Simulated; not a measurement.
# ScS4: from a guess to a relaxed structure

Aim: relax a trial structure of ScS4 and see where it ends.

Method: DFT PBE, scalar-relativistic, plane waves, PAW.

1 further run of the same task is left out (it didn't finish).

## Step 1: Starting point

It takes space group P6/mmm (No. 191, hexagonal). Conventional cell: a = 4.836 Å, b = 4.836 Å, c = 5.919 Å, α = 90.00°, β = 90.00°, γ = 120.00°. Sc (site symmetry 6/mmm) has 8 S at 2.42 to 2.96 Å in its first shell of neighbours. S (site symmetry mmm) has 4 S at 2.42 Å and 2 Sc at 2.42 Å in its first shell of neighbours. S (site symmetry 6/mmm) has 2 Sc at 2.96 Å in its first shell of neighbours.

As a file:

```cif
data_structure
_symmetry_space_group_name_H-M 'P6/mmm'
_symmetry_Int_Tables_number 191
_cell_length_a 4.8365
_cell_length_b 4.8365
_cell_length_c 5.9193
_cell_angle_alpha 90.000
_cell_angle_beta 90.000
_cell_angle_gamma 120.000
_cell_volume 119.91
loop_
_atom_site_label
_atom_site_type_symbol
_atom_site_symmetry_multiplicity
_atom_site_Wyckoff_symbol
_atom_site_fract_x
_atom_site_fract_y
_atom_site_fract_z
_atom_site_occupancy
Sc1 Sc 1 b 0.00000 0.00000 0.50000 1
S1 S 3 g 0.50000 0.00000 0.50000 1
S2 S 1 a 0.00000 0.00000 0.00000 1
```

Recipe of the guess: random cell by space group and Wyckoff sites (P6/mmm, No. 191). Its size is a rough estimate.

## Step 2: Probe: one point on a coarse mesh

The input, input.yaml:

```yaml
crystal:
  lattice:
    - [4.83649264, 0.0, 0.0]
    - [-2.41824632, 4.18852549, 0.0]
    - [0.0, 0.0, 5.91933717]
  atoms:
    - { symbol: Sc, position: [0.0, 0.0, 0.5] }
    - { symbol: S, position: [0.5, 0.0, 0.5] }
    - { symbol: S, position: [0.0, 0.5, 0.5] }
    - { symbol: S, position: [0.5, 0.5, 0.5] }
    - { symbol: S, position: [0.0, 0.0, 0.0] }
basis:
  ecutwfc: 420
kpoints:
  mp_grid: { grid: [6, 6, 4] }
hamiltonian:
  xc: pbe
scf:
  occupations: { method: gaussian, width: 0.1 }
  lower_state_search: "off"
output:
  forces: true
  stress: true
  eigenvalues: true
```

On the command line:

```sh
> dft run input.yaml --threads 1 --pin off --max-ram 2560MiB --backend cpu --events-out ev --progress --plain --runs-dir out
```

What it wrote, shortened:

```text
Warning: RAYON_NUM_THREADS=1 ignored (pool sized by the plan → 1); use --threads N
[...]
Pseudopotentials: kind: paw
Pseudopotential: Sc, paw, valence charge 11, recommended cutoff 420 eV (normal), Sc.paw
Pseudopotential: S, paw, valence charge 6, recommended cutoff 420 eV (normal), S.paw
Functional definition: PBE
[...]
Crystal: 5 atoms, lattice volume = 119.913 Å³
Basis set: ecut = 420 eV, 2287 PW (Γ), exchange–correlation on 72×72×80 points (8 copies of the dense FFT grid, shifted against one another)
Bands: 23, of which v1, the nominal top of the filled ones, is band 18 counted from 1 (17 counted from 0)
Symmetry: 24 space group operations
Space group: P6/mmm (ITA 191), of the structure as read, at distance tolerance 4.9e-5 Å
[...]
SCF converged after 8 iterations
Free energy (F): -5743.478499 eV
[...]
E sigma→0 (E₀):  -5743.452009 eV
Entropy (-TS):   -0.052981 eV (-10.596 meV/atom)
Fermi energy:    4.197121 eV
[...]
--- Forces (eV/Å), atoms counted from 1 ---
  atom   1  Sc    -0.00000000    -0.00000000     0.00000000
  atom   2  S      0.00000000     0.00000000     0.00000000
  atom   3  S      0.00000000     0.00000000     0.00000000
  atom   4  S      0.00000000     0.00000000     0.00000000
  atom   5  S     -0.00000000     0.00000000     0.00000000
[...]
--- Stress (GPa, compression-positive) ---
       17.628991      -0.000000       0.000000
        0.000000      17.628991       0.000000
        0.000000       0.000000      -8.027949
  P = ⅓ Tr σ = 9.0767 GPa (90.767 kbar)
--- Band table (eV; the first three rows and the last of 21) ---
[... band rows left out ...]
[...]
```

It took 3.2 s on 1 thread of AMD EPYC 7B13 (Zen 3), shared host; peak memory 0.44 GiB.

The probe gives pressure 9.1 GPa, largest force 0.00 eV/Å, gap on this mesh none (metal). A guess like this is first relaxed loosely on the coarse mesh.

(Continued in part 2 of 3.)
